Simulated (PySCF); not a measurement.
# C₃H₁₀FNSi₂: runs on many settings, part 3 of 3

PySCF 2.14.0. Atoms count from 0. The steps go on from the part before.

## 6. Spin-spin couplings: OPBE/6-31++G**

The job: settings as JSON, then the geometry in Å.

```
{"job": {"kind": "j", "xc": "OPBE", "basis": "6-31++G**", "scf": {"conv": 1e-06}}, "charge": 0, "multiplicity": 1}
F      3.088839    -1.567030     0.155069
C      2.536372    -0.300589     0.162630
Si     0.693351    -0.400436     0.672325
C     -0.464153    -1.069513    -0.674817
C     -1.822448    -0.380895    -0.500482
Si    -1.544582     1.426045     0.018528
N      0.016109     1.191279     0.745542
H      3.128943     0.282806     0.870284
H      2.692153     0.108229    -0.838100
H      0.612771    -1.125232     1.949445
H     -0.064214    -0.823361    -1.660522
H     -0.578875    -2.152999    -0.648607
H     -2.420013    -0.477593    -1.407082
H     -2.376395    -0.891337     0.288835
H     -2.515627     1.898764     1.008305
H     -1.446209     2.359073    -1.109536
H      0.456979     1.934819     1.257194
```

Level: OPBE/6-31++G** indirect spin-spin coupling, non-relativistic, gas phase.

The program printed:

```text
final grid: 133792 points
cycle   1  E = -853.6051381381  dE =  5.024e-01  |g| = 7.271e-01  |ddm| = 4.457e+00
cycle   2  E = -853.2980175276  dE =  3.071e-01  |g| = 1.342e+00  |ddm| = 4.270e+00
cycle   3  E = -853.7290180023  dE = -4.310e-01  |g| = 1.165e-01  |ddm| = 3.075e+00
cycle   4  E = -853.7319169841  dE = -2.899e-03  |g| = 5.868e-02  |ddm| = 3.175e-01
cycle   5  E = -853.7327611289  dE = -8.441e-04  |g| = 1.459e-02  |ddm| = 1.214e-01
cycle   6  E = -853.7328046784  dE = -4.355e-05  |g| = 6.790e-03  |ddm| = 4.557e-02
cycle   7  E = -853.7328155006  dE = -1.082e-05  |g| = 1.031e-03  |ddm| = 1.405e-02
cycle   8  E = -853.7328156932  dE = -1.925e-07  |g| = 5.346e-04  |ddm| = 3.526e-03
converged SCF energy = -853.7328156932

Indirect spin-spin couplings (Hz)
  i      j    bonds     total        FC       PSO       DSO        SD
  0 F    1 C    1   -176.552  -229.090    34.151     0.806    17.582
  0 F    2 Si   2    -21.073   -28.079     7.047    -0.039    -0.003
  0 F    3 C    3     -0.606    -0.443    -0.087     0.003    -0.079
  0 F    4 C    4     -0.318    -0.187     0.070    -0.168    -0.034
  0 F    5 Si   4     -0.903    -1.072    -0.026     0.164     0.030
  0 F    6 N    3     -2.618    -3.369     0.970     0.102    -0.320
  0 F    7 H    2     39.685    29.255    13.773    -0.925    -2.418
  0 F    8 H    2     39.541    29.400    13.501    -0.915    -2.445
  0 F    9 H    3     -0.087     0.012     0.173     0.063    -0.335
  0 F   10 H    4      0.191     0.041     0.261     0.078    -0.189
  0 F   13 H    5     -0.327     0.033     0.333    -0.652    -0.040
  0 F   14 H    5      1.433     1.878     0.352    -0.858     0.062
  0 F   15 H    5     -0.594    -0.205     0.254    -0.648     0.005
  0 F   16 H    4     -1.935    -0.951    -0.022    -0.945    -0.017
  1 C    2 Si   1    -61.771   -61.161     0.839    -0.136    -1.314
  1 C    3 C    2      1.447     1.518    -0.080     0.008         -
  1 C    4 C    3      1.383     1.416     0.012    -0.045         -
  1 C    5 Si   3     -2.525    -2.537    -0.030     0.030     0.012
  1 C    6 N    2     -2.624    -2.726     0.100    -0.012     0.014
  1 C    7 H    1    140.709   139.846    -0.181     1.043         -
  1 C    8 H    1    146.182   145.366    -0.234     1.050         -
  1 C    9 H    2      8.780     8.937    -0.077    -0.080         -
  1 C   10 H    3      1.224     1.189    -0.140     0.176         -
  1 C   11 H    3      0.006     0.106     0.017    -0.118         -
  1 C   13 H    4     -0.198    -0.054     0.105    -0.248         -
  1 C   14 H    4      1.097     1.245     0.090    -0.238         -
  1 C   15 H    4     -0.321    -0.284     0.031    -0.068         -
  1 C   16 H    3     -0.317    -0.407     0.008     0.082         -
  2 Si   3 C    1    -54.255   -54.664     1.605    -0.131    -1.066
  2 Si   4 C    2     -0.575    -0.872     0.255    -0.030     0.073
  2 Si   5 Si   2      7.007     7.473    -0.455    -0.005    -0.005
  2 Si   6 N    1     15.379    17.141    -2.037     0.059     0.215
  2 Si   7 H    2      1.975     2.061     0.042     0.019    -0.147
  2 Si   8 H    2      1.764     1.826     0.030     0.024    -0.116
  2 Si   9 H    1   -181.327  -181.498     1.164    -0.441    -0.552
  2 Si  10 H    2      6.713     6.591     0.270    -0.016    -0.132
  2 Si  11 H    2      3.951     3.971     0.199     0.025    -0.243
  2 Si  12 H    3    -12.295   -12.372    -0.170     0.252    -0.005
  2 Si  13 H    3      0.181     0.017     0.125    -0.021     0.060
  2 Si  14 H    3     -2.503    -2.723    -0.000     0.213     0.008
  2 Si  15 H    3     -1.587    -1.842     0.024     0.205     0.025
  2 Si  16 H    2     -1.044    -1.827     0.653     0.266    -0.137
  3 C    4 C    1     33.570    33.434    -0.108     0.245         -
  3 C    5 Si   2     -0.432    -0.759     0.273    -0.019     0.072
  3 C    6 N    2     -2.954    -3.011     0.071    -0.017     0.003
  3 C    7 H    3      3.624     3.834     0.132    -0.342         -
  3 C    8 H    3      0.428     0.395    -0.054     0.087         -
  3 C    9 H    2      6.231     6.467    -0.072    -0.164         -
  3 C   10 H    1    132.772   130.697     1.072     1.003         -
  3 C   11 H    1    134.267   132.290     1.030     0.947         -
  3 C   12 H    2     -4.060    -4.281     0.283    -0.062         -
  3 C   13 H    2     -3.769    -3.996     0.224     0.003         -
  3 C   14 H    3      2.115     2.349     0.120    -0.354         -
  3 C   15 H    3     -0.201    -0.122     0.050    -0.129         -
  3 C   16 H    3      4.967     5.200     0.288    -0.521         -
  4 C    5 Si   1    -51.777   -51.857     1.349    -0.111    -1.157
  4 C    6 N    2     -2.501    -2.538     0.053    -0.015    -0.000
  4 C    7 H    4      0.460     0.594     0.142    -0.275         -
  4 C    8 H    4     -0.171    -0.129     0.074    -0.116         -
  4 C    9 H    3     -0.259    -0.201     0.038    -0.096         -
  4 C   10 H    2     -4.112    -4.336     0.219     0.004         -
  4 C   11 H    2     -3.998    -4.223     0.288    -0.063         -
  4 C   12 H    1    133.132   131.141     1.076     0.915         -
  4 C   13 H    1    130.188   128.104     1.125     0.960         -
  4 C   14 H    2      2.465     2.702    -0.044    -0.193         -
  4 C   15 H    2      2.848     3.088    -0.043    -0.197         -
  4 C   16 H    3      5.085     5.315     0.299    -0.529         -
  5 Si   6 N    1     15.249    16.829    -1.874     0.052     0.242
  5 Si   7 H    4      0.302     0.257    -0.080     0.155    -0.031
  5 Si   8 H    4      0.201     0.126     0.003     0.063     0.010
  5 Si   9 H    3     -0.473    -0.711     0.026     0.185     0.027
  5 Si  10 H    3      0.203     0.016     0.110     0.018     0.059
  5 Si  11 H    3    -12.558   -12.653    -0.165     0.272    -0.013
  5 Si  12 H    2      3.852     3.890     0.130     0.080    -0.248
  5 Si  13 H    2      6.880     6.705     0.275     0.036    -0.136
  5 Si  14 H    1   -176.075  -176.148     0.942    -0.317    -0.553
  5 Si  15 H    1   -174.375  -174.433     0.921    -0.323    -0.540
  5 Si  16 H    2     -0.333    -1.066     0.618     0.298    -0.182
  6 N    7 H    3      0.274     0.290     0.005    -0.034     0.013
  6 N    8 H    3      0.182     0.192     0.023    -0.025    -0.008
  6 N    9 H    2     -2.259    -2.332    -0.003     0.076     0.000
  6 N   10 H    3      0.193     0.209    -0.027     0.007     0.004
  6 N   11 H    3     -2.134    -2.209    -0.085     0.153     0.007
  6 N   12 H    3     -1.738    -1.808    -0.086     0.148     0.008
  6 N   13 H    3      0.176     0.187    -0.051     0.035     0.005
  6 N   14 H    2     -1.764    -1.847     0.006     0.075     0.003
  6 N   15 H    2     -2.581    -2.644    -0.004     0.067    -0.000
  6 N   16 H    1    -74.404   -70.735    -2.668    -0.478    -0.522
  7 H    8 H    2    -15.772   -15.571     1.709    -1.909         -
  7 H    9 H    3     -0.339    -0.198     0.138    -0.279         -
  7 H   10 H    4     -0.380     0.062     0.615    -1.057         -
  7 H   11 H    4     -0.805    -0.162     0.777    -1.420         -
  7 H   12 H    5      0.181     0.657     0.660    -1.136         -
  7 H   13 H    5     -0.550    -0.031     0.560    -1.078         -
  7 H   14 H    5     -0.559    -0.118     0.346    -0.787         -
  7 H   15 H    5     -0.248     0.006     0.267    -0.520         -
  7 H   16 H    4      0.445     0.002    -0.519     0.963         -
  8 H    9 H    3      4.088     5.332     0.968    -2.212         -
  8 H   10 H    4      0.580    -0.011    -0.857     1.447         -
  8 H   12 H    5     -0.254    -0.067     0.325    -0.513         -
  8 H   13 H    5     -0.373     0.063     0.584    -1.019         -
  8 H   14 H    5     -0.643    -0.060     0.383    -0.966         -
  9 H   10 H    3      2.850     4.131     0.831    -2.111         -
  9 H   11 H    3      0.779     0.806    -0.056     0.029         -
  9 H   12 H    4     -0.835    -0.246     0.789    -1.378         -
  9 H   13 H    4      0.210     0.012    -0.262     0.461         -
  9 H   14 H    4     -0.422    -0.092     0.178    -0.508         -
  9 H   16 H    3     -1.298    -0.777     0.503    -1.025         -
 10 H   11 H    2    -18.103   -18.231     1.841    -1.714         -
 10 H   12 H    3      7.108     6.738     0.020     0.351         -
 10 H   13 H    3     11.560    12.176     1.785    -2.401         -
 10 H   14 H    4     -1.198    -0.181     0.676    -1.693         -
 10 H   15 H    4      0.182     0.066    -0.188     0.304         -
 10 H   16 H    4     -1.055    -0.398     1.024    -1.681         -
 11 H   12 H    3      1.631     1.662     0.608    -0.639         -
 11 H   13 H    3      7.016     6.636     0.025     0.355         -
 11 H   14 H    4     -0.538     0.121     0.702    -1.361         -
 11 H   15 H    4     -0.859    -0.247     0.798    -1.411         -
 11 H   16 H    4     -0.250     0.670     1.264    -2.185         -
 12 H   13 H    2    -18.474   -18.569     1.932    -1.837         -
 12 H   14 H    3     -0.800    -0.085     0.504    -1.218         -
 12 H   15 H    3      1.504     1.554    -0.001    -0.048         -
 12 H   16 H    4     -0.403     0.508     1.246    -2.157         -
 13 H   14 H    3      3.055     2.942    -0.170     0.283         -
 13 H   15 H    3      3.389     4.697     0.847    -2.155         -
 13 H   16 H    4     -1.080    -0.361     1.064    -1.784         -
 14 H   15 H    2     14.088    15.661     0.455    -2.029         -
 14 H   16 H    3     -0.081     0.203     0.338    -0.622         -
 15 H   16 H    3     -1.044    -0.588     0.493    -0.949         -
```

Run time: 41 s. Hardware: 1 thread of Intel Xeon Platinum 8488C, shared host; peak memory 0.94 GiB.

This basis has no tight s functions, so the Fermi-contact terms are rough.

In short: J(Si2,H9) -181.3 Hz, J(F0,C1) -176.6 Hz, J(Si5,H14) -176.1 Hz.

## 7. Comparing the runs: spin-spin couplings

Couplings (Hz), with basis size and wall time:

```tsv
run	F0–C1	Si2–H9	Si5–H15	Si5–H14	C1–H8	C3–H11	C4–H12	functions	time
LDA/STO-3G in chloroform	-212.8	-165.4	-161.6	-161.4	96.8	94.7	94.4	53	4.7 s
OPBE/6-31++G**	-176.6	-181.3	-174.4	-176.1	146.2	134.3	133.1	194	41 s
```

## 8. What came out

This closing draws on all 3 parts.

```
                                       quantity                                                            value
             lowest singlet (PBE0/ANO-RCC-VDZP)                                      6.09 eV (203 nm), f = 0.009
       brightest single state of those computed                                      state 6, 7.31 eV, f = 0.029
  ¹³C shifts against TMS (wB97X-D/ANO-RCC-VDZP)                                               79.9, 9.7, 7.1 ppm
   ¹H shifts against TMS (wB97X-D/ANO-RCC-VDZP)  5.12, 5.00, 4.96, 4.78, 4.57, 1.45, 1.28, 1.06, 0.90, -0.29 ppm
¹⁹F shifts against CFCl3 (wB97X-D/ANO-RCC-VDZP)                                                       -303.6 ppm
 ²⁹Si shifts against TMS (wB97X-D/ANO-RCC-VDZP)                                                 -19.9, -38.1 ppm
  ¹⁵N shifts against NH3 (wB97X-D/ANO-RCC-VDZP)                                                         23.1 ppm
     largest coupling of the table (LDA/STO-3G)                                         ¹J(F,C) F0–C1, -212.8 Hz
        range of J(F0,C1), mean over like pairs                                              -212.8 to -176.6 Hz
                  property runs in this session                  5, of which 0 failed and 2 gave unsound results
```

What this shows: Single values in the summary come from the first run of each kind that ended normally (PBE0/ANO-RCC-VDZP; wB97X-D/ANO-RCC-VDZP; LDA/STO-3G), which need not be the best level. A minimal basis gives no usable values, so read them as a test of settings alone. The first singlet state (HOMO→LUMO 0.89, HOMO→LUMO+1 0.09) lies at 6.09 eV and is weak; of the 6 states computed, the strongest absorption comes from state 6 at 7.31 eV (the last computed, so partners may be missing). The basis of PBE0/ANO-RCC-VDZP has no diffuse functions, so Rydberg states are missing and the high states are unreliable. At wB97X-D/ANO-RCC-VDZP: The widest tensor belongs to C1: span 117 ppm, with a paramagnetic part of -126 ppm. In the run at LDA/STO-3G, the largest coupling of the table is F0–C1, -212.8 Hz, of which the Fermi-contact term gives -219.7 Hz. Couplings across rotatable bonds belong to this one conformer; where others are populated, the observed values are averages. The coupling F0–C1, as a mean over pairs of its kind, runs from -212.8 Hz (LDA/STO-3G in chloroform) to -176.6 Hz (OPBE/6-31++G**). Couplings from bases without tight functions are rough.
